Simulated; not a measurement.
# CuNiSe2 (NaFeO2 type): one cell, many starting occupations, part 4 of 4

DFT+U has many self-consistent solutions. How far apart do the states of CuNiSe2 (NaFeO2 type) lie when only the starting occupations change? Cell and atoms stay fixed. The start comes from a prototype table, not from a measured structure.

DFT LDA+U (U = 4 eV, J = 0.5 eV on Cu d, Ni d), plane waves, PAW. The steps go on from the part before.

**5. Random orbitals: fully mixed, first filling**

Contents of input.yaml:

```yaml
crystal:
  lattice:
    - [1.84452658, 1.06493792, 6.69633536]
    - [-1.84452658, -1.06493792, 13.39267072]
    - [0.0, -4.25975168, 13.39267072]
  atoms:
    - { symbol: Cu, position: [0.5, 0.5, 0.0], spin: 1.0 }
    - { symbol: Ni, position: [0.0, 0.0, 0.0], spin: 2.0 }
    - { symbol: Se, position: [0.2667, 0.2667, 0.0] }
    - { symbol: Se, position: [0.7333, 0.7333, 0.0] }
    - { symbol: Cu, position: [0.5, 0.5, 0.5], spin: -1.0 }
    - { symbol: Ni, position: [0.0, 0.0, 0.5], spin: -2.0 }
    - { symbol: Se, position: [0.2667, 0.2667, 0.5] }
    - { symbol: Se, position: [0.7333, 0.7333, 0.5] }
basis:
  ecutwfc: 420
  ecutrho_ratio: 4
kpoints:
  mp_grid: { grid: [6, 6, 6] }
hamiltonian:
  xc: lda
  hubbard:
    sites:
      - { site: 0, l: d, u: 4.0, j: 0.5, starting_ns: [{ spin: up, occupation_matrix: s0up }, { spin: down, occupation_matrix: s0down }] }
      - { site: 1, l: d, u: 4.0, j: 0.5, starting_ns: [{ spin: up, occupation_matrix: s1up }, { spin: down, occupation_matrix: s1down }] }
      - { site: 4, l: d, u: 4.0, j: 0.5, starting_ns: [{ spin: up, occupation_matrix: s4up }, { spin: down, occupation_matrix: s4down }] }
      - { site: 5, l: d, u: 4.0, j: 0.5, starting_ns: [{ spin: up, occupation_matrix: s5up }, { spin: down, occupation_matrix: s5down }] }
    occupation_matrices:
      s0up:
        matrix:
          - [0.97, 0.0, 0.0, 0.0, 0.0]
          - [0.0, 0.97, 0.0, 0.0, 0.0]
          - [0.0, 0.0, 0.97, 0.0, 0.0]
          - [0.0, 0.0, 0.0, 0.97, 0.0]
          - [0.0, 0.0, 0.0, 0.0, 0.97]
      s0down:
        matrix:
          - [0.94872, 0.01844, 0.10357, 0.0908, -0.02128]
          - [0.01844, 0.95402, -0.08976, -0.07869, 0.01844]
          - [0.10357, -0.08976, 0.46596, -0.4419, 0.10357]
          - [0.0908, -0.07869, -0.4419, 0.58258, 0.0908]
          - [-0.02128, 0.01844, 0.10357, 0.0908, 0.94872]
      s1up:
        matrix:
          - [0.97, 0.0, 0.0, 0.0, 0.0]
          - [0.0, 0.97, 0.0, 0.0, 0.0]
          - [0.0, 0.0, 0.97, 0.0, 0.0]
          - [0.0, 0.0, 0.0, 0.97, 0.0]
          - [0.0, 0.0, 0.0, 0.0, 0.97]
      s1down:
        matrix:
          - [0.35374, -0.25591, 0.36581, 0.07971, -0.0027]
          - [-0.25591, 0.86069, 0.15691, 0.00186, 0.0422]
          - [0.36581, 0.15691, 0.74462, 0.0041, -0.06969]
          - [0.07971, 0.00186, 0.0041, 0.63848, 0.44572]
          - [-0.0027, 0.0422, -0.06969, 0.44572, 0.35246]
      s4up:
        matrix:
          - [0.92417, -0.11249, -0.16457, 0.02916, 0.02916]
          - [-0.11249, 0.69389, -0.40394, 0.07158, 0.07158]
          - [-0.16457, -0.40394, 0.37906, 0.10472, 0.10472]
          - [0.02916, 0.07158, 0.10472, 0.95144, -0.01856]
          - [0.02916, 0.07158, 0.10472, -0.01856, 0.95144]
      s4down:
        matrix:
          - [0.97, 0.0, 0.0, 0.0, 0.0]
          - [0.0, 0.97, 0.0, 0.0, 0.0]
          - [0.0, 0.0, 0.97, 0.0, 0.0]
          - [0.0, 0.0, 0.0, 0.97, 0.0]
          - [0.0, 0.0, 0.0, 0.0, 0.97]
      s5up:
        matrix:
          - [0.86759, -0.2058, 0.10692, 0.11413, -0.1414]
          - [-0.2058, 0.41176, 0.11802, 0.40295, -0.00664]
          - [0.10692, 0.11802, 0.79358, -0.00297, 0.33333]
          - [0.11413, 0.40295, -0.00297, 0.63451, -0.17538]
          - [-0.1414, -0.00664, 0.33333, -0.17538, 0.24257]
      s5down:
        matrix:
          - [0.97, 0.0, 0.0, 0.0, 0.0]
          - [0.0, 0.97, 0.0, 0.0, 0.0]
          - [0.0, 0.0, 0.97, 0.0, 0.0]
          - [0.0, 0.0, 0.0, 0.97, 0.0]
          - [0.0, 0.0, 0.0, 0.0, 0.97]
    ns_hold: { iters: 12 }
scf:
  occupations: { method: gaussian, width: 0.05 }
  lower_state_search: "off"
  max_iter: 150
output:
  forces: true
  stress: true
  eigenvalues: true
  populations: true
  hubbard:
    sites:
      - { site: 0, l: d }
      - { site: 1, l: d }
      - { site: 4, l: d }
      - { site: 5, l: d }
  write_density: true
  write_potential: true
  elf: true
  volumetric_format: npy
magnetization:
  spin_polarized: true
```

The typed matrices put 0.97 on the chosen orbitals and 0.02 on the others, and are held for 12 cycles.

The run is started by

```
dft run input.yaml --threads 4 --pin off --max-ram 6144MiB --backend cpu --events-out ev --progress --plain --runs-dir out
```

Output:

```text
Warning: crystal.symmetry: narrowed to the stabiliser of the occupation matrices — unitary ops 4 → 2, anti-unitary 4 → 0; lowered by the specified shells (site 0, l: d), (site 1, l: d), (site 4, l: d), (site 5, l: d); largest admitted image defect 4.4e-16, smallest excluded 6.2e-1 — at a splitting's scale: the group the occupation matrices' own texture admits
Warning: RAYON_NUM_THREADS=4 ignored (pool sized by the plan → 4); use --threads N
Cu: projections on atomic orbitals take those of the free atom [Ne] 3s2 3p6 3d10 4s1, of charge +0.00 (hamiltonian.pseudopotentials.projection_atoms); the dataset's partial waves leave at most 2.0e-6 of an orbital's norm unspanned inside its sphere
Ni: projections on atomic orbitals take those of the free atom [Ne] 3s2 3p6 3d8 4s2, of charge +0.00 (hamiltonian.pseudopotentials.projection_atoms); the dataset's partial waves leave at most 1.6e-6 of an orbital's norm unspanned inside its sphere
Se: projections on atomic orbitals take those of the free atom [Ar] 3d10 4s2 4p4, of charge +0.00 (hamiltonian.pseudopotentials.projection_atoms); the dataset's partial waves leave at most 2.3e-6 of an orbital's norm unspanned inside its sphere
Engine: dft, aarch64-unknown-linux-gnu
Pseudopotentials: kind: paw
Pseudopotential: Cu, paw, valence charge 19, recommended cutoff 420 eV (normal), Cu.paw
Pseudopotential: Ni, paw, valence charge 18, recommended cutoff 420 eV (normal), Ni.paw
Pseudopotential: Se, paw, valence charge 16, recommended cutoff 420 eV (normal), Se.paw
Functional definition: SPW92
  exchange = slater_x
  correlation = pw_c
Crystal: 8 atoms, lattice volume = 157.844 Å³
Basis set: ecut = 420 eV, 3091 PW (Γ)
Bands: 87, of which v1, the nominal top of the filled ones, is band 69 counted from 1 (68 counted from 0)
Symmetry: 2 space group operations
k-points: 112 of 216
Non-local potential: Cu, projectors of the file, l = 0: 3, l = 1: 2, l = 2: 3, l = 3: 1
Non-local potential: Ni, projectors of the file, l = 0: 3, l = 1: 2, l = 2: 3, l = 3: 1
Non-local potential: Se, projectors of the file, l = 0: 2, l = 1: 2, l = 2: 3, l = 3: 1
PAW form: soft (Blöchl's): semilocal exchange-correlation on the pseudo side does not see the compensation charge
PAW frozen core: Cu, regenerated for the run's functional, and the local potential with it (the file was generated under x = pbe(κ = 0.804, μ = 0.2195149727645171), c = pbe(β = 0.06672455060314922))
PAW frozen core: Ni, regenerated for the run's functional, and the local potential with it (the file was generated under x = pbe(κ = 0.804, μ = 0.2195149727645171), c = pbe(β = 0.06672455060314922))
PAW frozen core: Se, regenerated for the run's functional, and the local potential with it (the file was generated under x = pbe(κ = 0.804, μ = 0.2195149727645171), c = pbe(β = 0.06672455060314922))
PAW one-centre angular grid: Cu, 590 points (default); XC on 64 Gauss nodes
PAW one-centre angular grid: Ni, 590 points (default); XC on 64 Gauss nodes
PAW one-centre angular grid: Se, 590 points (default); XC on 64 Gauss nodes
Initial density: superposition of atomic densities (chi_scale 0.1, normalization cell)
Starting moments: Σ|m| = 6 μB on 4 of 8 sites
Initial wavefunctions: pseudopotential atomic-orbital guess
Functional: x = slater, c = lda
SCF iter   1: F=—  HF=-46187.626424 eV  |F-HF|=—  |Δ(HF+E_count)|=         —  Δρ=1.50e-1 (↑1.43e-1 ↓1.50e-1)  dr2=1.10e2  dr2_m=9.43e0  M=0.129 μB ∫|m|=3.655 μB  β_m=0.30  ethr=3.10e-3  ⟨swp⟩=5.3  Hψ=66961  notcnv=0  defer=220
preconditioner: auto → Kerker (q_TF=auto, 2.668 Å⁻¹)  [metal: Δε(μ)=0.004 eV  Ē_g=10.003 eV  σ=0.050 eV  W_gap=0.04  n_scr=52 (ndim 8)  ℏωp=24.0 eV  f_vac=0.027  D(μ)=6.77/eV (n_scr^D=58)]
spin=Collinear: Kerker preconditioning applied to the charge; magnetization (m = ρ↑ − ρ↓) channel mixes plain (no charge-response kernel on spin).
SCF iter   2: F=—  HF=-46185.035441 eV  |F-HF|=—  |Δ(HF+E_count)|=    2.59e0  Δρ=1.12e-1 (↑1.05e-1 ↓1.12e-1)  dr2=2.72e1  dr2_m=6.16e0  M=0.132 μB ∫|m|=3.853 μB  β_m=0.30  ethr=3.10e-3  ⟨swp⟩=3.1  Hψ=47270  notcnv=0  defer=2702
SCF iter   3: F=—  HF=-46180.718830 eV  |F-HF|=—  |Δ(HF+E_count)|=    4.32e0  Δρ=4.68e-2 (↑4.68e-2 ↓4.34e-2)  dr2=1.26e1  dr2_m=1.27e0  M=0.090 μB ∫|m|=3.992 μB  β_m=0.30  ethr=3.10e-3  ⟨swp⟩=3.0  Hψ=40030  notcnv=0  defer=2783
[... 6 lines left out ...]
spin-set hold released at iteration 8 (site moments contracting): the magnetisation degrees of freedom join the quasi-Newton model from the next iteration; the mixer history was flushed
[... 32 lines left out ...]
iter 40 met the thresholds in force, and the SCF goes on: an eigenvalue changes by 0.61 meV, over its tolerance of 0.50 meV (output.eigenvalues, Limitations)
SCF iter  40: F=-46186.186539 eV  HF=-46186.186540 eV  |F-HF|=1.52e-8  |Δ(HF+E_count)|=   1.21e-8  Δρ=2.16e-6 (↑1.65e-6 ↓2.16e-6)  dr2=1.42e-8  dr2_m=6.81e-10  M=0.000 μB ∫|m|=2.261 μB  β_m=0.78  ethr=7.25e-11  ⟨swp⟩=6.0  Hψ=105857  notcnv=0
SCF iter  41: F=-46186.186540 eV  HF=-46186.186540 eV  |F-HF|=1.38e-9  |Δ(HF+E_count)|=   1.03e-9  Δρ=6.50e-7 (↑6.50e-7 ↓6.05e-7)  dr2=1.26e-9  dr2_m=1.43e-10  M=0.000 μB ∫|m|=2.261 μB  ethr=1.03e-11  ⟨swp⟩=5.0  Hψ=105308  notcnv=0
WARN: hamiltonian.hubbard: on 4 of 8 specified blocks the occupation matrix of this SCF's result fails the test of the specified filling. At site 0 ↓ (sites count from 0 in the list of atoms of the cell that this SCF solves) the least filled combination of the orbitals specified full has occupation 0.983, and the fullest combination of the orbitals specified empty has occupation 0.995; the filling counts as kept where the first is at least 0.75 and exceeds the second by more than 0.25. The same holds at site 1 ↓, site 4 ↑, site 5 ↑. The state of this SCF's result may not hold the specified filling, though these bounds can also misjudge a state that does. This warning does not say which state is lower in energy, or whether the specified filling is a self-consistent state at all; see hamiltonian.hubbard.sites[].starting_ns, Limitations, and scf.initial_density.shell_occupations in the input reference
SCF 1 converged in 41 iterations: F = -46186.186540 eV  dr2 = 1.26e-9
SCF converged after 41 iterations
an eigenvalue changed by more than its tolerance at an iteration that met the thresholds in force, so the SCF went on 1 time: the last check found none over its tolerance
Magnetization: 0.0000 μB (69.0000 up, 69.0000 down)
Absolute magnetization: 2.2639 μB (∫|ρ↑−ρ↓|, with the PAW one-centre terms)
Spin contamination: 1.1834 ħ² per cell (⟨S²⟩ above its minimum at these occupations)
Per-site moments (μB) at R_I (Å): [(0.01617385446222331, 1.2079098564788668), (0.8912293283071245, 1.0376826075794598), (-0.0027596559364316702, 1.0376826075794605), (-0.0027596559364315844, 1.0376826075794598), (-0.016173938491699392, 1.2079098564788666), (-0.8912298189304311, 1.0376826075794598), (0.002760630051766204, 1.0376826075794607), (0.002760630051766142, 1.0376826075794598)]
Free energy (F): -46186.186540 eV
Harris-Foulkes:  -46186.186540 eV  (|F-HF|=1.38e-9)
Internal energy: -46186.182336 eV  (E = F + TS)
E sigma→0 (E₀):  -46186.184438 eV
Entropy (-TS):   -0.004204 eV (-0.525 meV/atom)
Fermi energy:    9.166223 eV
--- Per-component energies (eV) ---
  E_band       = -3328.659758
  E_kinetic    = 1630.583126
  E_local      = -28185.162353  (includes V_loc(G=0)·N_el)
  E_nonlocal   = -238.520767
  E_hartree    = 12765.613298
  E_xc         = -746.278984
  E_vxc        = -823.930582  (∫ρ·V_xc dr)
  E_hubbard    = 2.853756  (on-site DFT+U / exact-exchange correction)
  E_vhub       = -59.450746  (the Hubbard potential's part of the band-sum identity)
  E_paw        = -13665.191200  (= ΣΔE_a)
  E_vpaw       = -1183.403336  (= ΣTr[D̂ρ^β])
  E_aug_tail   = -0.001100  (compensation charges beyond the density's cutoff)
  E_ewald      = -17760.715122
  E_core_change = 10.637010  (= ΣΔE_core)
  E_smearing   = -0.004204  (= −TS)
  E_closure    = -0.000000  (closes the sum)
  Σ components = -46186.186540   (vs F -46186.186540, Δ=0.00e0)
--- DFT+U+J on-site energies (Liechtenstein; fll double counting; per corrected site; eV) ---
  site 0 (l=d): U=4.0000  J=0.5000  Tr N=9.8938  E_int=166.405114  E_dc=166.222855  E_U=0.182259
  site 1 (l=d): U=4.0000  J=0.5000  Tr N=8.7229  E_int=128.550836  E_dc=127.306219  E_U=1.244617
  site 4 (l=d): U=4.0000  J=0.5000  Tr N=9.8938  E_int=166.405144  E_dc=166.222886  E_U=0.182258
  site 5 (l=d): U=4.0000  J=0.5000  Tr N=8.7229  E_int=128.550575  E_dc=127.305952  E_U=1.244623
--- Specified on-site occupations, and those of the state reported ---
  electrons in the specified blocks: 33.1000 specified, 37.2333 found
  site 0 (l=d) ↓: largest change of an orbital's occupation 0.9749; electrons 3.9000 specified, 4.9574 found; spectral distance 0.9637
  site 4 (l=d) ↑: largest change of an orbital's occupation 0.9643; electrons 3.9000 specified, 4.9574 found; spectral distance 0.9637
  site 1 (l=d) ↓: largest change of an orbital's occupation 0.9609; electrons 2.9500 specified, 3.9247 found; spectral distance 0.6636
  site 5 (l=d) ↑: largest change of an orbital's occupation 0.9487; electrons 2.9500 specified, 3.9247 found; spectral distance 0.6636
  site 5 (l=d) ↓: largest change of an orbital's occupation 0.0618; electrons 4.8500 specified, 4.7982 found; spectral distance 0.0807
  site 1 (l=d) ↑: largest change of an orbital's occupation 0.0618; electrons 4.8500 specified, 4.7982 found; spectral distance 0.0807
  site 4 (l=d) ↓: largest change of an orbital's occupation 0.0275; electrons 4.8500 specified, 4.9364 found; spectral distance 0.0469
  site 0 (l=d) ↑: largest change of an orbital's occupation 0.0275; electrons 4.8500 specified, 4.9364 found; spectral distance 0.0469
--- Forces (eV/Å), atoms counted from 1 ---
  atom   1  Cu     0.00000000     0.00000000     0.00000000
  atom   2  Ni     0.00000000     0.00000000     0.00000000
  atom   3  Se     0.06153821     0.03552927    -0.25734174
  atom   4  Se    -0.06153821    -0.03552927     0.25734174
  atom   5  Cu     0.00000000     0.00000000     0.00000000
  atom   6  Ni     0.00000000     0.00000000     0.00000000
  atom   7  Se     0.06154174     0.03553468    -0.25734514
  atom   8  Se    -0.06154174    -0.03553468     0.25734514
  max |Σ_I F_I| component: 0.00e0 eV/Å
--- Stress (GPa, compression-positive) ---
      -13.173884      -0.123583      -0.264532
       -0.123578     -13.031185      -0.152728
       -0.264533      -0.152726     -14.727472
  P = ⅓ Tr σ = -13.6442 GPa (-136.442 kbar)
--- Band table (eV; the first three rows and the last of 224) ---
[... 4 lines left out ...]
Occupation matrices written to <dir>
--- Löwdin populations: 8 sites ---
  site symbol       q [e]    m [muB]
     0     Cu     18.5496     0.0319
     1     Ni     17.3602     0.8651
     2     Se     16.4170    -0.0185
     3     Se     16.4170    -0.0185
     4     Cu     18.5496    -0.0319
     5     Ni     17.3602    -0.8651
     6     Se     16.4170     0.0186
     7     Se     16.4170     0.0186
  spilling = 0.003714 (of n_electrons = 138.000000)
--- Occupation matrices: 4 shells (run DFT+U table (all-electron-ortho-atomic); ε = 1.54e-3) ---
  Cu0 d_3D: site group D3d (-3m); on the run's cell C2h (2/m)
  Cu0 d_3D up     Tr n = 4.9364  λ = 0.972 0.974 0.996 0.998 0.998  [xz 0.59 Eg(1.00)/Ag(1.00) | yz 0.59 Eg(1.00)/Bg(1.00) | z2 1.00 A1g(1.00)/Ag(1.00) | 2× xy 0.39 Eg(1.00)/Ag(0.50)]
  Cu0 d_3D dn     Tr n = 4.9574  λ = 0.982 0.984 0.996 0.998 0.998  [2× xz 0.41 Eg(1.00)/Ag(0.50) | z2 0.99 A1g(0.99)/Ag(1.00) | 2× xy 0.41 Eg(1.00)/Ag(0.50)]
  specified occupation → Cu0 d_3D up: matrix, ‖Δ‖_F = 0.0469, Tr Δ = -0.0864, displaced = 0.0432, d_λ = 0.0469; orbital distance = 0.0000
  specified occupation → Cu0 d_3D dn: matrix, ‖Δ‖_F = 0.9759, Tr Δ = -1.0574, displaced = 0.5287, d_λ = 0.9637; orbital distance = 1.1448
  Ni1 d_3D: site group D3d (-3m); on the run's cell C2h (2/m)
  Ni1 d_3D up     Tr n = 4.7982  λ = 0.908 0.928 0.987 0.987 0.988  [xz 0.47 (Eg 1.00) Eg(1.00)/Ag(1.00) | yz 0.47 (Eg 1.00) Eg(1.00)/Bg(1.00) | 3× z2 0.33 (T2g 1.00) Eg(0.67)/Ag(0.67)]
  Ni1 d_3D dn     Tr n = 3.9247  λ = 0.468 0.509 0.982 0.982 0.983  [yz 0.50 (Eg 1.00) Eg(1.00)/Bg(1.00) | xz 0.50 (Eg 1.00) Eg(1.00)/Ag(1.00) | 3× z2 0.33 (T2g 1.00) Eg(0.67)/Ag(0.67)]
  specified occupation → Ni1 d_3D up: matrix, ‖Δ‖_F = 0.0807, Tr Δ = +0.0518, displaced = 0.0781, d_λ = 0.0807; orbital distance = 0.0000
  specified occupation → Ni1 d_3D dn: matrix, ‖Δ‖_F = 1.3122, Tr Δ = -0.9747, displaced = 1.2061, d_λ = 0.6636; orbital distance = 1.6649
  Cu4 d_3D: site group D3d (-3m); on the run's cell C2h (2/m)
  Cu4 d_3D up     Tr n = 4.9574  λ = 0.982 0.984 0.996 0.998 0.998  [2× xz 0.41 Eg(1.00)/Ag(0.50) | z2 0.99 A1g(0.99)/Ag(1.00) | 2× xy 0.41 Eg(1.00)/Ag(0.50)]
  Cu4 d_3D dn     Tr n = 4.9364  λ = 0.972 0.974 0.996 0.998 0.998  [xz 0.59 Eg(1.00)/Ag(1.00) | yz 0.59 Eg(1.00)/Bg(1.00) | z2 1.00 A1g(1.00)/Ag(1.00) | 2× xy 0.39 Eg(1.00)/Ag(0.50)]
  specified occupation → Cu4 d_3D up: matrix, ‖Δ‖_F = 0.9655, Tr Δ = -1.0574, displaced = 0.5287, d_λ = 0.9637; orbital distance = 0.7857
  specified occupation → Cu4 d_3D dn: matrix, ‖Δ‖_F = 0.0469, Tr Δ = -0.0864, displaced = 0.0432, d_λ = 0.0469; orbital distance = 0.0000
  Ni5 d_3D: site group D3d (-3m); on the run's cell C2h (2/m)
  Ni5 d_3D up     Tr n = 3.9247  λ = 0.468 0.509 0.982 0.982 0.983  [yz 0.50 (Eg 1.00) Eg(1.00)/Bg(1.00) | xz 0.50 (Eg 1.00) Eg(1.00)/Ag(1.00) | 3× z2 0.33 (T2g 1.00) Eg(0.67)/Ag(0.67)]
  Ni5 d_3D dn     Tr n = 4.7982  λ = 0.908 0.928 0.987 0.987 0.988  [xz 0.47 (Eg 1.00) Eg(1.00)/Ag(1.00) | yz 0.47 (Eg 1.00) Eg(1.00)/Bg(1.00) | 3× z2 0.33 (T2g 1.00) Eg(0.67)/Ag(0.67)]
  specified occupation → Ni5 d_3D up: matrix, ‖Δ‖_F = 1.2354, Tr Δ = -0.9747, displaced = 1.0867, d_λ = 0.6636; orbital distance = 1.4994
  specified occupation → Ni5 d_3D dn: matrix, ‖Δ‖_F = 0.0807, Tr Δ = +0.0518, displaced = 0.0781, d_λ = 0.0807; orbital distance = 0.0000
  Tr n, λ and their labels are of the run-group-symmetrised matrices; stabiliser: 8 of 16 elements of G0×{1,Θ} (closed), max defect 2.7e-5 at τ = 3.3e-4
```

It took 3.9 min on 4 threads of Arm Neoverse V1, shared host; peak memory 2.7 GiB.

It ends with no gap, pressure -13.6 GPa, moments in spheres Ni 0.89, -0.89 μB, largest force component 0.26 eV/Å, 2 symmetry operations imposed. The program reports that the typed filling wasn't kept.

The shells' filling, with natural orbitals sorted by occupation:

```csv
shell,channel,electrons,over 0.8,0.2 to 0.8,under 0.2
Cu 3d (atom 1),up,4.94,5,0,0
Cu 3d (atom 1),down,4.96,5,0,0
Ni 3d (atom 2),up,4.80,5,0,0
Ni 3d (atom 2),down,3.92,3,2,0
Cu 3d (atom 5),up,4.96,5,0,0
Cu 3d (atom 5),down,4.94,5,0,0
Ni 3d (atom 6),up,3.92,3,2,0
Ni 3d (atom 6),down,4.80,5,0,0
```

Density in a lattice plane of the grid's cell (edges 7.03 and 13.56 Å, at 0.000 of the third edge), which holds Cu and Ni and Se.

Ten even steps from '0' (0.03 e/Å³) to '9' (70.62 e/Å³):
```
030000000000
000000000000
000000000000
000000000000
000000003200
000000000210
000000000000
000000000000
000003000000
000000900000
000000030000
000000000000
000000000000
001200000000
000230000000
000000000000
000000000000
000000000000
000000000003
800000000000
```
Columns run along the first of these edges and rows up along the second, over one cell in 12 and 20 even steps from the bottom left corner. Atoms in the plane (fractional): Cu at (0.50, 0.50), Ni at (0.00, 0.00), Se at (0.27, 0.27), Se at (0.73, 0.73).

ELF in the same plane.

Values, 12 rows by 6 columns:
```
0.16 0.36 0.59 0.64 0.09 0.03
0.04 0.15 0.16 0.80 0.79 0.10
0.09 0.08 0.11 0.29 0.26 0.80
0.70 0.13 0.11 0.05 0.36 0.48
0.75 0.23 0.32 0.12 0.04 0.27
0.14 0.33 0.12 0.93 0.12 0.33
0.75 0.27 0.04 0.12 0.32 0.23
0.70 0.48 0.36 0.05 0.11 0.13
0.09 0.80 0.26 0.29 0.11 0.08
0.04 0.10 0.79 0.80 0.16 0.15
0.16 0.03 0.09 0.64 0.59 0.36
0.73 0.16 0.19 0.08 0.19 0.16
```
Columns run along the first of these edges and rows up along the second, over one cell in 6 and 12 even steps from the bottom left corner. Atoms in the plane (fractional): Cu at (0.50, 0.50), Ni at (0.00, 0.00), Se at (0.27, 0.27), Se at (0.73, 0.73).

Both are smooth fields of the valence electrons: close to the nuclei they are not physical.

Spin density (up less down) in a lattice plane of the grid's cell (edges 7.03 and 13.56 Å, at 0.000 of the third edge), which holds Cu and Ni and Se.

Ten even steps from '0' (-0.13 e/Å³) to '9' (3.64 e/Å³):
```
031000000000
000000000000
000000000000
000000000000
000000000000
000000000000
000000000000
000000000000
000000000000
000000000000
000000000000
000000000000
000000000000
000000000000
000000000000
000000000000
000000000000
000000000000
000000000013
900000000000
```
Columns run along the first of these edges and rows up along the second, over one cell in 12 and 20 even steps from the bottom left corner. Atoms in the plane (fractional): Cu at (0.50, 0.50), Ni at (0.00, 0.00), Se at (0.27, 0.27), Se at (0.73, 0.73).

The highest ELF values outside the cores: 0.82 on the Se–Ni line, 0.8 Å from Se; 0.81 in the shell around Se, 0.8 Å from Se; 0.81 beside Se, off the lines to its neighbours, 0.8 Å from Se.

**6. All runs side by side**

This closing draws on all 4 parts.

Energies count from the lowest free state and have the smearing extrapolated to zero.

| start | energy (meV/atom) | gap (eV) | pressure (GPa) | largest moment (μB) | SCF cycles | time |
| --- | --- | --- | --- | --- | --- | --- |
| natural orbitals of the symmetric run, filled by rank | 0.0 | metal | -13.6 | 0.89 | 26 | 100 s |
| random orbitals: single harmonics, first filling | 0.0 | metal | -13.6 | 0.89 | 38 | 3.3 min |
| random orbitals: fully mixed, first filling | 0.0 | metal | -13.6 | 0.89 | 41 | 3.9 min |
| from atoms, symmetry kept, no search | 0.0 | metal | -13.6 | 0.89 | 19 | 56 s |

The 4 free runs end within about 1 meV/atom of each other. The lowest state found need not be the ground state, and the geometry wasn't relaxed for any of them.
